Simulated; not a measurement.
# BaGaGeH: one candidate structure, part 3 of 4

Where does BaGaGeH go from the start given, LaNiPO type (P4/nmm, No. 129)?

DFT PBEsol, scalar-relativistic, plane waves, PAW.

### Step 4. Relaxing cell and atoms

File input.yaml:

```yaml
crystal:
  lattice:
    - [4.4937228734, 0.0, 0.0]
    - [0.0, 4.4937228734, 0.0]
    - [0.0, 0.0, 7.538498437]
  atoms:
    - { symbol: Ba, position: [0.0, 0.0, 0.5] }
    - { symbol: Ba, position: [0.5, 0.5, 0.5] }
    - { symbol: Ga, position: [0.5, 0.0, 0.1560631124] }
    - { symbol: Ga, position: [0.0, 0.5, 0.8439368876] }
    - { symbol: Ge, position: [0.5, 0.0, 0.8311955685] }
    - { symbol: Ge, position: [0.0, 0.5, 0.1688044315] }
    - { symbol: H, position: [0.0, 0.0, 0.0] }
    - { symbol: H, position: [0.5, 0.5, 0.0] }
basis:
  ecutwfc: 420
kpoints:
  mp_grid: { grid: [8, 8, 6] }
hamiltonian:
  xc: pbesol
scf:
  occupations: { method: gaussian, width: 0.1 }
output:
  forces: true
  stress: true
  eigenvalues: true
  write_density: true
  write_potential: true
  elf: true
  volumetric_format: npy
relax:
  adjacent_minimum: "off"
  f_tol: 0.01
  max_steps: 80
  cell: { stress_tol: 0.05 }
```

Started as:

```bash
> dft run input.yaml --threads 1 --pin off --max-ram 2560MiB --backend cpu --events-out ev --progress --plain --runs-dir out
```

What it wrote:

```text
Warning: RAYON_NUM_THREADS=1 ignored (pool sized by the plan → 1); use --threads N
Engine: dft, aarch64-unknown-linux-gnu
Pseudopotentials: kind: paw
Pseudopotential: Ba, paw, valence charge 10, recommended cutoff 420 eV (normal), Ba.paw
Pseudopotential: Ga, paw, valence charge 13, recommended cutoff 420 eV (normal), Ga.paw
Pseudopotential: Ge, paw, valence charge 14, recommended cutoff 420 eV (normal), Ge.paw
Pseudopotential: H, paw, valence charge 1, recommended cutoff 420 eV (normal), H.paw
Functional definition: PBEsol
  exchange = pbesol_x
  correlation = pbesol_c
Crystal: 8 atoms, lattice volume = 152.229 Å³
Basis set: ecut = 420 eV, 3017 PW (Γ), exchange–correlation on 64×64×108 points (8 copies of the dense FFT grid, shifted against one another)
Bands: 46, of which v1, the nominal top of the filled ones, is band 38 counted from 1 (37 counted from 0)
Symmetry: 16 space group operations
Space group: P4/nmm (ITA 129), of the structure as read, at distance tolerance 5.3e-5 Å
k-points: 60 of 384
Non-local potential: Ba, projectors of the file, l = 0: 3, l = 1: 2, l = 2: 2, l = 3: 2
Non-local potential: Ga, projectors of the file, l = 0: 2, l = 1: 2, l = 2: 3, l = 3: 1
Non-local potential: Ge, projectors of the file, l = 0: 2, l = 1: 2, l = 2: 3, l = 3: 1
Non-local potential: H, projectors of the file, l = 0: 2, l = 1: 1
PAW form: soft (Blöchl's): semilocal exchange-correlation on the pseudo side does not see the compensation charge
PAW frozen core: Ba, regenerated for the run's functional, and the local potential with it (the file was generated under x = pbe(κ = 0.804, μ = 0.2195149727645171), c = pbe(β = 0.06672455060314922))
PAW frozen core: Ga, regenerated for the run's functional, and the local potential with it (the file was generated under x = pbe(κ = 0.804, μ = 0.2195149727645171), c = pbe(β = 0.06672455060314922))
PAW frozen core: Ge, regenerated for the run's functional, and the local potential with it (the file was generated under x = pbe(κ = 0.804, μ = 0.2195149727645171), c = pbe(β = 0.06672455060314922))
PAW one-centre angular grid: Ba, 194 points (default); XC on 64 Gauss nodes
PAW one-centre angular grid: Ga, 590 points (default); XC on 64 Gauss nodes
PAW one-centre angular grid: Ge, 590 points (default); XC on 64 Gauss nodes
PAW one-centre angular grid: H, 110 points (default); XC on 64 Gauss nodes
Initial density: superposition of atomic densities (neutral atoms: chi_scale 0, normalization atom), corrected by the library's trained network
Initial wavefunctions: pseudopotential atomic-orbital guess
Functional: x = pbesol(κ = 0.804, μ = 0.12345679012345678), c = pbesol(β = 0.046)
SCF iter   1: F=—  HF=-27748.152472 eV  |F-HF|=—  |Δ(HF+E_count)|=         —  Δρ=8.84e-3  dr2=6.45e-1  ethr=1.77e-3  ⟨swp⟩=11.2  Hψ=14529  notcnv=0
preconditioner: auto → Kerker (q_TF=auto, 2.430 Å⁻¹)  [metal: Δε(μ)=0.038 eV  Ē_g=16.012 eV  σ=0.100 eV  W_gap=0.21  n_scr=36 (ndim 8)  ℏωp=25.5 eV  f_vac=0.000  D(μ)=4.05/eV (n_scr^D=36)]
SCF iter   2: F=—  HF=-27748.089902 eV  |F-HF|=—  |Δ(HF+E_count)|=   6.26e-2  Δρ=4.72e-3  dr2=2.25e-1  ethr=8.49e-4  ⟨swp⟩=1.7  Hψ=3309  notcnv=0  defer=33
SCF iter   3: F=—  HF=-27748.061856 eV  |F-HF|=—  |Δ(HF+E_count)|=   2.80e-2  Δρ=2.13e-3  dr2=6.97e-3  ethr=2.96e-4  ⟨swp⟩=2.1  Hψ=3297  notcnv=0  defer=33
SCF iter   4: F=—  HF=-27748.058020 eV  |F-HF|=—  |Δ(HF+E_count)|=   3.84e-3  Δρ=9.53e-4  dr2=1.38e-3  ethr=9.17e-6  ⟨swp⟩=2.1  Hψ=4771  notcnv=0  defer=36
SCF iter   5: F=—  HF=-27748.057758 eV  |F-HF|=—  |Δ(HF+E_count)|=   2.62e-4  Δρ=2.82e-4  dr2=5.04e-4  ethr=1.81e-6  ⟨swp⟩=2.3  Hψ=4551  notcnv=0  defer=36
SCF iter   6: F=—  HF=-27748.057648 eV  |F-HF|=—  |Δ(HF+E_count)|=   1.10e-4  Δρ=1.08e-4  dr2=7.74e-5  ethr=6.63e-7  ⟨swp⟩=2.0  Hψ=4783  notcnv=0  defer=36
SCF iter   7: F=—  HF=-27748.057666 eV  |F-HF|=—  |Δ(HF+E_count)|=   1.83e-5  Δρ=5.07e-5  dr2=4.80e-6  ethr=1.02e-7  ⟨swp⟩=2.9  Hψ=4786  notcnv=0  defer=127
SCF iter   8: F=—  HF=-27748.057666 eV  |F-HF|=—  |Δ(HF+E_count)|=   3.72e-7  Δρ=1.28e-5  dr2=3.58e-7  ethr=6.32e-9  ⟨swp⟩=2.1  Hψ=4683  notcnv=0  defer=129
SCF iter   9: F=-27748.057666 eV  HF=-27748.057666 eV  |F-HF|=9.53e-9  |Δ(HF+E_count)|=   1.32e-8  Δρ=2.22e-6  dr2=1.67e-8  ethr=1.32e-10  ⟨swp⟩=14.2  Hψ=21271  notcnv=0
SCF 1 converged in 9 iterations: F = -27748.057666 eV  dr2 = 1.67e-8
relax step   1: F+E_penalty+E_count = -27748.05766590 eV  Δ(F+E_penalty+E_count) = +0.000e0 eV  max|allowed force component| = 5.469e-2 eV/Å  Δτ_max = 0.0000 Å  P = +0.149 GPa  Ω = 152.229 Å³  (9 SCF iters, dr2 threshold 1.00e-7 eV, accepted)
Crystal: 8 atoms, lattice volume = 154.398 Å³
Basis set: ecut = 420 eV, 3001 PW (Γ), exchange–correlation on 64×64×108 points (8 copies of the dense FFT grid, shifted against one another)
Initial density: handed on by an earlier stage of this run
Initial wavefunctions: those handed on with the density
iter 1 solved again at ethr=2.90e-4 eV; its pass at ethr=3.10e-3 eV (dr2=2.20e-1 eV) is discarded
SCF iter   1: F=—  HF=-27748.133289 eV  |F-HF|=—  |Δ(HF+E_count)|=         —  Δρ=4.85e-3  dr2=2.21e-1  ethr=2.90e-4  ⟨swp⟩=1.1  Hψ=15640  notcnv=0
preconditioner: auto → Kerker (q_TF=auto, 2.424 Å⁻¹)  [metal: Δε(μ)=0.032 eV  Ē_g=16.155 eV  σ=0.100 eV  W_gap=0.18  n_scr=36 (ndim 8)  ℏωp=25.4 eV  f_vac=0.000  D(μ)=3.47/eV (n_scr^D=20)]
SCF iter   2: F=—  HF=-27748.111188 eV  |F-HF|=—  |Δ(HF+E_count)|=   2.21e-2  Δρ=2.91e-3  dr2=8.32e-2  ethr=2.90e-4  ⟨swp⟩=1.0  Hψ=2762  notcnv=0
SCF iter   3: F=—  HF=-27748.101103 eV  |F-HF|=—  |Δ(HF+E_count)|=   1.01e-2  Δρ=1.01e-3  dr2=1.79e-3  ethr=1.09e-4  ⟨swp⟩=2.1  Hψ=3767  notcnv=0
SCF iter   4: F=—  HF=-27748.100431 eV  |F-HF|=—  |Δ(HF+E_count)|=   6.72e-4  Δρ=3.90e-4  dr2=3.02e-4  ethr=2.35e-6  ⟨swp⟩=2.1  Hψ=4877  notcnv=0
SCF iter   5: F=—  HF=-27748.100447 eV  |F-HF|=—  |Δ(HF+E_count)|=   1.66e-5  Δρ=1.98e-4  dr2=4.20e-4  ethr=3.97e-7  ⟨swp⟩=2.0  Hψ=4556  notcnv=0
SCF iter   6: F=—  HF=-27748.100396 eV  |F-HF|=—  |Δ(HF+E_count)|=   5.16e-5  Δρ=5.08e-5  dr2=2.21e-5  ethr=3.97e-7  ⟨swp⟩=2.6  Hψ=4162  notcnv=0
SCF iter   7: F=—  HF=-27748.100395 eV  |F-HF|=—  |Δ(HF+E_count)|=   9.81e-7  Δρ=4.25e-5  dr2=1.19e-5  ethr=2.90e-8  ⟨swp⟩=2.3  Hψ=4878  notcnv=0
SCF iter   8: F=—  HF=-27748.100394 eV  |F-HF|=—  |Δ(HF+E_count)|=   1.25e-6  Δρ=1.57e-5  dr2=1.41e-6  ethr=1.57e-8  ⟨swp⟩=1.3  Hψ=2785  notcnv=0
SCF iter   9: F=-27748.100393 eV  HF=-27748.100393 eV  |F-HF|=1.01e-8  |Δ(HF+E_count)|=   1.47e-7  Δρ=2.66e-6  dr2=1.83e-8  ethr=1.05e-9  ⟨swp⟩=12.0  Hψ=24479  notcnv=0
SCF 2 converged in 9 iterations: F = -27748.100393 eV  dr2 = 1.83e-8
relax step   2: F+E_penalty+E_count = -27748.10039340 eV  Δ(F+E_penalty+E_count) = -4.273e-2 eV  max|allowed force component| = 1.121e-1 eV/Å  Δτ_max = 0.0280 Å  P = +0.360 GPa  Ω = 154.398 Å³  energy of the carried Pulay correction = -4.837e-4 eV  (9 SCF iters, dr2 threshold 8.00e-7 eV, accepted)
Crystal: 8 atoms, lattice volume = 157.783 Å³
Basis set: ecut = 420 eV, 3113 PW (Γ), exchange–correlation on 64×64×108 points (8 copies of the dense FFT grid, shifted against one another)
iter 1 solved again at ethr=2.49e-4 eV; its pass at ethr=3.10e-3 eV (dr2=1.89e-1 eV) is discarded
SCF iter   1: F=—  HF=-27748.141484 eV  |F-HF|=—  |Δ(HF+E_count)|=         —  Δρ=4.03e-3  dr2=1.90e-1  ethr=2.49e-4  ⟨swp⟩=1.1  Hψ=15960  notcnv=0
preconditioner: auto → Kerker (q_TF=auto, 2.416 Å⁻¹)  [metal: Δε(μ)=0.028 eV  Ē_g=16.117 eV  σ=0.100 eV  W_gap=0.16  n_scr=36 (ndim 8)  ℏωp=25.1 eV  f_vac=0.000  D(μ)=3.47/eV (n_scr^D=20)]
SCF iter   2: F=—  HF=-27748.122758 eV  |F-HF|=—  |Δ(HF+E_count)|=   1.87e-2  Δρ=2.41e-3  dr2=7.57e-2  ethr=2.49e-4  ⟨swp⟩=1.1  Hψ=2767  notcnv=0
SCF iter   3: F=—  HF=-27748.113024 eV  |F-HF|=—  |Δ(HF+E_count)|=   9.73e-3  Δρ=1.05e-3  dr2=1.09e-3  ethr=9.97e-5  ⟨swp⟩=2.5  Hψ=4752  notcnv=0
SCF iter   4: F=—  HF=-27748.111910 eV  |F-HF|=—  |Δ(HF+E_count)|=   1.11e-3  Δρ=4.15e-4  dr2=3.33e-4  ethr=1.44e-6  ⟨swp⟩=3.2  Hψ=6132  notcnv=0
SCF iter   5: F=—  HF=-27748.111899 eV  |F-HF|=—  |Δ(HF+E_count)|=   1.11e-5  Δρ=1.49e-4  dr2=2.78e-4  ethr=4.38e-7  ⟨swp⟩=2.0  Hψ=4537  notcnv=0
SCF iter   6: F=—  HF=-27748.111863 eV  |F-HF|=—  |Δ(HF+E_count)|=   3.66e-5  Δρ=4.61e-5  dr2=1.75e-5  ethr=3.66e-7  ⟨swp⟩=2.1  Hψ=3481  notcnv=0
SCF iter   7: F=—  HF=-27748.111860 eV  |F-HF|=—  |Δ(HF+E_count)|=   2.29e-6  Δρ=2.74e-5  dr2=2.80e-6  ethr=2.30e-8  ⟨swp⟩=2.0  Hψ=4995  notcnv=0
SCF iter   8: F=-27748.111860 eV  HF=-27748.111860 eV  |F-HF|=5.61e-9  |Δ(HF+E_count)|=   4.37e-7  Δρ=6.49e-6  dr2=6.51e-8  ethr=1.05e-9  ⟨swp⟩=13.9  Hψ=29574  notcnv=0
SCF 3 converged in 8 iterations: F = -27748.111860 eV  dr2 = 6.51e-8
  Residual-converged pass: ⟨swp⟩=1.1  Hψ=3004  notcnv=0  max |occ|·‖R‖ = 7.0e-9 eV (tolerance 1.0e-8 eV)  dr2=6.51e-8  dr2_onsite=1.31e-8  max |Δocc| = 9.9e-11
relax step   3: F+E_penalty+E_count = -27748.11185999 eV  Δ(F+E_penalty+E_count) = -1.147e-2 eV  max|allowed force component| = 3.812e-2 eV/Å  Δτ_max = 0.0179 Å  P = -0.000 GPa  Ω = 157.783 Å³  energy of the carried Pulay correction = -1.225e-3 eV  (8 SCF iters, dr2 threshold 8.00e-7 eV, accepted)
[... 12 lines left out ...]
relax step   4: F+E_penalty+E_count = -27748.11239063 eV  Δ(F+E_penalty+E_count) = -5.306e-4 eV  max|allowed force component| = 2.983e-2 eV/Å  Δτ_max = 0.0179 Å  P = +0.045 GPa  Ω = 158.368 Å³  energy of the carried Pulay correction = -1.352e-3 eV  (7 SCF iters, dr2 threshold 9.08e-8 eV, accepted)
[... 10 lines left out ...]
relax step   5: F+E_penalty+E_count = -27748.11252010 eV  Δ(F+E_penalty+E_count) = -1.295e-4 eV  max|allowed force component| = 2.869e-3 eV/Å  Δτ_max = 0.0059 Å  P = -0.001 GPa  Ω = 158.504 Å³  energy of the carried Pulay correction = -1.381e-3 eV  (6 SCF iters, dr2 threshold 5.56e-8 eV, accepted)
Basis set: ecut = 420 eV, 3105 PW (Γ), exchange–correlation on 64×64×100 points (8 copies of the dense FFT grid, shifted against one another)
Initial wavefunctions: pseudopotential atomic-orbital guess (no wavefunctions were taken with the density)
iter 1 solved again at ethr=1.80e-7 eV; its pass at ethr=3.10e-3 eV (dr2=1.36e-4 eV) is discarded
SCF iter   1: F=—  HF=-27748.111682 eV  |F-HF|=—  |Δ(HF+E_count)|=         —  Δρ=9.81e-4  dr2=3.40e-5  ethr=1.80e-7  ⟨swp⟩=3.0  Hψ=20429  notcnv=0
preconditioner: auto → Kerker (q_TF=auto, 2.414 Å⁻¹)  [metal: Δε(μ)=0.011 eV  Ē_g=16.036 eV  σ=0.100 eV  W_gap=0.06  n_scr=36 (ndim 8)  ℏωp=25.0 eV  f_vac=0.000  D(μ)=4.05/eV (n_scr^D=28)]
SCF iter   2: F=—  HF=-27748.113865 eV  |F-HF|=—  |Δ(HF+E_count)|=   2.18e-3  Δρ=4.97e-4  dr2=8.68e-6  ethr=4.48e-8  ⟨swp⟩=2.0  Hψ=3231  notcnv=0
SCF iter   3: F=—  HF=-27748.114267 eV  |F-HF|=—  |Δ(HF+E_count)|=   4.02e-4  Δρ=1.54e-5  dr2=6.65e-8  ethr=1.14e-8  ⟨swp⟩=2.0  Hψ=3181  notcnv=0
SCF iter   4: F=—  HF=-27748.114270 eV  |F-HF|=—  |Δ(HF+E_count)|=   3.47e-6  Δρ=3.12e-6  dr2=9.58e-9  ethr=8.75e-11  ⟨swp⟩=2.2  Hψ=4771  notcnv=0
SCF iter   5: F=—  HF=-27748.114270 eV  |F-HF|=—  |Δ(HF+E_count)|=  2.15e-10  Δρ=9.59e-7  dr2=1.53e-9  ethr=1.26e-11  ⟨swp⟩=2.0  Hψ=4051  notcnv=0
SCF iter   6: F=—  HF=-27748.114270 eV  |F-HF|=—  |Δ(HF+E_count)|=  4.62e-10  Δρ=2.65e-7  dr2=1.74e-10  ethr=2.01e-12  ⟨swp⟩=2.1  Hψ=4374  notcnv=0
SCF iter   7: F=-27748.114270 eV  HF=-27748.114270 eV  |F-HF|=5.82e-11  |Δ(HF+E_count)|=  2.18e-11  Δρ=1.39e-7  dr2=3.89e-11  ethr=1.00e-12  ⟨swp⟩=6.6  Hψ=14055  notcnv=0
SCF 6 converged in 7 iterations: F = -27748.114270 eV  dr2 = 3.89e-11
relax step   6: F+E_penalty+E_count = -27748.11427039 eV  Δ(F+E_penalty+E_count) = -1.750e-3 eV  max|allowed force component| = 2.532e-3 eV/Å  Δτ_max = 0.0000 Å  P = +0.006 GPa  Ω = 158.504 Å³  stress off target by 6.41e-3 GPa  SCF on the basis re-selected at this cell (its energy is not comparable with the rows above)  (7 SCF iters)
basis re-selected at this cell: Δ(F+E_penalty+E_count) = -1.750e-3 eV, ΔP = +0.008 GPa vs the last step (what re-selecting the basis moved, of the pressure what is left beyond the Pulay correction that the steps carried, after the strain that the cell walked since its last selection, with what the two solves' SCF thresholds leave and, on support functions, any second-order correction that the steps lacked; it is no measure of the basis error at this ecutwfc). The dense FFT grid was sized anew with the basis: this SCF ran on 32×32×50 points, the steps before it on 32×32×54, so part of this shift can come from that change (see relax.cell in the input reference). This SCF's stress stands 6.41e-3 GPa from its target on what of the cell is left free (relax.cell.stress_tol is 5.00e-2 GPa) and its largest allowed force component is 2.53e-3 eV/Å (relax.f_tol is 1.00e-2 eV/Å): within both
SCF converged after 7 iterations
Free energy (F): -27748.114270 eV
Harris-Foulkes:  -27748.114270 eV  (|F-HF|=5.82e-11)
Internal energy: -27748.094040 eV  (E = F + TS)
E sigma→0 (E₀):  -27748.104155 eV
Entropy (-TS):   -0.020231 eV (-2.529 meV/atom)
Fermi energy:    9.617162 eV
--- Per-component energies (eV) ---
  E_band       = -395.201338
  E_kinetic    = 816.421122
  E_local      = -9512.299778  (includes V_loc(G=0)·N_el)
  E_nonlocal   = 1802.767571
  E_hartree    = 4272.138414
  E_xc         = -639.388214
  E_vxc        = -541.011707  (∫ρ·V_xc dr)
  E_paw        = -18128.639938  (= ΣΔE_a)
  E_vpaw       = -1505.354452  (= ΣTr[D̂ρ^β])
  E_aug_tail   = -0.001403  (compensation charges beyond the density's cutoff)
  E_ewald      = -6362.956509
  E_core_change = 3.864694  (= ΣΔE_core)
  E_smearing   = -0.020231  (= −TS)
  E_closure    = 0.000000  (closes the sum)
  Σ components = -27748.114270   (vs F -27748.114270, Δ=0.00e0)
--- Forces (eV/Å), atoms counted from 1 ---
  atom   1  Ba    -0.00000000     0.00000000     0.00000000
  atom   2  Ba     0.00000000     0.00000000    -0.00000000
  atom   3  Ga    -0.00000000     0.00000000     0.00023011
  atom   4  Ga     0.00000000     0.00000000    -0.00023011
  atom   5  Ge     0.00000000     0.00000000    -0.00253235
  atom   6  Ge    -0.00000000     0.00000000     0.00253235
  atom   7  H      0.00000000     0.00000000    -0.00000000
  atom   8  H     -0.00000000     0.00000000     0.00000000
  max |Σ_I F_I| component: 9.49e-19 eV/Å
--- Stress (GPa, compression-positive) ---
        0.006410       0.000000       0.000000
        0.000000       0.006410       0.000000
        0.000000       0.000000       0.005986
  P = ⅓ Tr σ = 0.0063 GPa (0.063 kbar)
--- Band table (eV; the first three rows and the last of 60) ---
  k-point 0: bands = ["-18.8625", "-18.0638", "-14.5701", "-14.5700", "-14.5698", "-14.5683", "-14.5250", "-14.5250", "-14.5233", "-14.5225", "-14.5225", "-14.5214", "-5.1244", "-5.1244", "-5.0267", "-5.0247", "-5.0204", "-5.0156", "-5.0036", "-4.9952", "-4.9731", "-4.9731", "-4.8566", "-4.8566", "-4.2954", "-3.1603", "-2.7065", "-2.7065", "-0.5432", "2.4189", "4.6593", "5.5899", "6.8790", "6.9241", "7.3779", "7.9486", "7.9486", "8.3362", "8.3362", "9.4629", "10.0830", "11.0848", "13.0727", "13.0727", "13.1088", "13.5144"]
  k-point 1: bands = ["-18.8624", "-18.0638", "-14.5706", "-14.5700", "-14.5693", "-14.5683", "-14.5250", "-14.5250", "-14.5232", "-14.5226", "-14.5226", "-14.5214", "-5.1255", "-5.1255", "-5.0291", "-5.0265", "-5.0161", "-5.0156", "-5.0036", "-4.9967", "-4.9764", "-4.9764", "-4.8519", "-4.8519", "-4.3070", "-3.1606", "-2.7063", "-2.7063", "-0.4424", "2.2937", "4.4349", "5.5410", "6.7583", "7.4080", "7.5997", "7.5997", "7.7328", "8.8461", "8.8461", "9.4638", "9.8534", "11.1060", "12.7427", "12.7629", "12.7629", "13.4693"]
  k-point 2: bands = ["-18.8624", "-18.0638", "-14.5710", "-14.5700", "-14.5688", "-14.5683", "-14.5248", "-14.5248", "-14.5231", "-14.5227", "-14.5227", "-14.5216", "-5.1279", "-5.1279", "-5.0336", "-5.0260", "-5.0156", "-5.0119", "-5.0037", "-4.9997", "-4.9821", "-4.9821", "-4.8432", "-4.8432", "-4.3294", "-3.1610", "-2.7060", "-2.7060", "-0.2071", "1.9827", "4.2646", "5.1565", "7.2963", "7.2963", "7.4495", "7.4710", "8.7898", "9.2799", "9.4656", "9.5736", "9.5736", "11.0018", "11.7115", "12.3767", "12.3767", "12.8435"]
  k-point 59: bands = ["-18.4549", "-18.4549", "-14.5698", "-14.5698", "-14.5687", "-14.5687", "-14.5258", "-14.5258", "-14.5221", "-14.5221", "-14.5206", "-14.5206", "-5.5749", "-5.5749", "-5.0284", "-5.0284", "-5.0084", "-5.0084", "-5.0049", "-5.0049", "-4.9789", "-4.9789", "-4.9677", "-4.9677", "-3.6208", "-3.6208", "-2.3821", "-2.3821", "1.3794", "1.3794", "4.7222", "4.7222", "5.1565", "5.1565", "7.4591", "7.4591", "7.6809", "7.6809", "10.7069", "10.7069", "12.1309", "12.1309", "13.2137", "13.2137", "13.3002", "13.3002"]
--- Relaxed structure (5 steps of the walk, 5 accepted, 1 SCFs on fresh bases) ---
  F+E_penalty+E_count = -27748.11427039 eV   max|allowed force component| = 2.532e-3 eV/Å   (the final SCF, on the basis selected at the relaxed cell)
  cell:  # Å, volume = 158.5040 Å³
    - [4.664124776432676, 0.0, 0.0]
    - [0.0, 4.664124776432676, 0.0]
    - [0.0, 0.0, 7.286180622402129]
  atoms:
    - { symbol: Ba, position: [-2.09268685931742e-37, -5.859523206088776e-37, 0.5000000000000001] }
    - { symbol: Ba, position: [0.5, 0.5, 0.5000000000000001] }
    - { symbol: Ga, position: [0.5, -5.859523206088776e-37, 0.1569803831317306] }
    - { symbol: Ga, position: [2.1345405965037683e-36, 0.5, 0.8430196168682695] }
    - { symbol: Ge, position: [0.5, -5.859523206088776e-37, 0.8242753648664859] }
    - { symbol: Ge, position: [5.148009673920853e-36, 0.5, 0.17572463513351425] }
    - { symbol: H, position: [1.7997106990129813e-36, 2.09268685931742e-36, 2.876440664003039e-20] }
    - { symbol: H, position: [0.5, 0.5, 2.876440664003023e-20] }
```

Run time: 4.1 min. Hardware: 1 thread of Arm Neoverse V1, shared host; peak memory 0.65 GiB.

Relaxation path:

| step | E - E(step 1) (eV/cell) | largest force component (eV/Å) | pressure (GPa) | volume (Å³) |
| --- | --- | --- | --- | --- |
| 1 | 0.0000 | 0.0547 | 0.15 | 152.23 |
| 2 | -0.0427 | 0.1121 | 0.36 | 154.40 |
| 3 | -0.0542 | 0.0381 | 0.00 | 157.78 |
| 4 | -0.0547 | 0.0298 | 0.04 | 158.37 |
| 5 | -0.0549 | 0.0029 | 0.00 | 158.50 |
| 6 | -0.0566 | 0.0025 | 0.01 | 158.50 |

Step 1 is the start. Step 6 repeats the geometry before it on a plane-wave basis chosen anew for that cell, so its energy need not be comparable with the rows above.

|  | before | after | change |
| --- | --- | --- | --- |
| a (Å) | 4.494 | 4.664 | +3.8 % |
| b (Å) | 4.494 | 4.664 | +3.8 % |
| c (Å) | 7.538 | 7.286 | -3.3 % |
| volume (Å³/atom) | 19.03 | 19.81 | +4.1 % |
| shortest distance (Å) | 2.449 | 2.424 | -1.0 % |
| space group (0.01 Å) | P4/nmm | P4/nmm | same |

Forces and stress were held to the start's 16 operations: a distortion of lower symmetry was not tested.

Density in a lattice plane of the grid's cell (edges 4.66 and 7.29 Å, at 0.000 of the third edge), which holds Ba and Ga and Ge and H.

Values in e/Å³, 12 rows by 8 columns:
```
 0.25  0.15  0.17  0.55  1.58  0.55  0.17  0.15
 0.05  0.10  0.21  2.33 50.39  2.33  0.21  0.10
 0.06  0.08  0.20  0.80  3.98  0.80  0.20  0.08
 0.36  0.23  0.15  0.23  0.29  0.23  0.15  0.23
 1.31  1.14  0.27  0.11  0.12  0.11  0.27  1.14
 0.25  1.36  0.44  0.09  0.07  0.09  0.44  1.36
 1.31  1.15  0.26  0.09  0.08  0.09  0.26  1.15
 0.36  0.23  0.12  0.16  0.22  0.16  0.12  0.23
 0.06  0.07  0.14  0.51  1.41  0.51  0.14  0.07
 0.05  0.09  0.17  2.17 47.43  2.17  0.17  0.09
 0.25  0.15  0.15  0.69  3.72  0.69  0.15  0.15
 1.33  0.28  0.13  0.29  0.47  0.29  0.13  0.28
```
Columns run along the first of these edges and rows up along the second, over one cell in 8 and 12 even steps from the bottom left corner. Atoms in the plane (fractional): Ba at (1.00, 0.50), Ga at (0.50, 0.16), Ge at (0.50, 0.82), H at (0.00, 0.00).

ELF in the same plane.

Ten even steps from ' ' (0.02) to '@' (1.00):
```
@@@@##----==++++++++++==----##@@
##**--::------::..::------::--**
::::::--==--::      ::--==--::::
  ....--==--::      ::--==--....
    ..--++====::..::====++--..  
....  ..--++++++++++++++--..  ..
##**==::..--++**##**++--..::==**
%%%%%%**::..::==++==::..::**%%%%
..--##%%++....::--::....++%%##--
    **%%**::....::....::**%%**  
..--%%%%++::..::::::..::++%%%%--
%%%%%%**--..::======::..--**%%%%
##**++::..::++******++::..::++**
....  ..::==++======++==::..  ..
      ..------::::::------..    
    ..::--::::      ::::--::..  
::::..::::::..  --  ..::::::..::
##**--::::::::      ::::::::--**
@@@@##--::::::::::::::::::--##@@
@@@@%%==::==++++**++++==::==%%@@
```
Columns run along the first of these edges and rows up along the second, over one cell in 16 and 20 even steps from the bottom left corner. Atoms in the plane (fractional): Ba at (1.00, 0.50), Ga at (0.50, 0.16), Ge at (0.50, 0.82), H at (0.00, 0.00).

Both are smooth fields of the valence electrons: close to the nuclei they are not physical.

The highest ELF values outside the cores: 1.00 at H; 0.72 beside Ge, off the lines to its neighbours, 1.3 Å from Ge; 0.69 beside Ga, off the lines to its neighbours, 1.4 Å from Ga.

(Continued in part 4 of 4.)
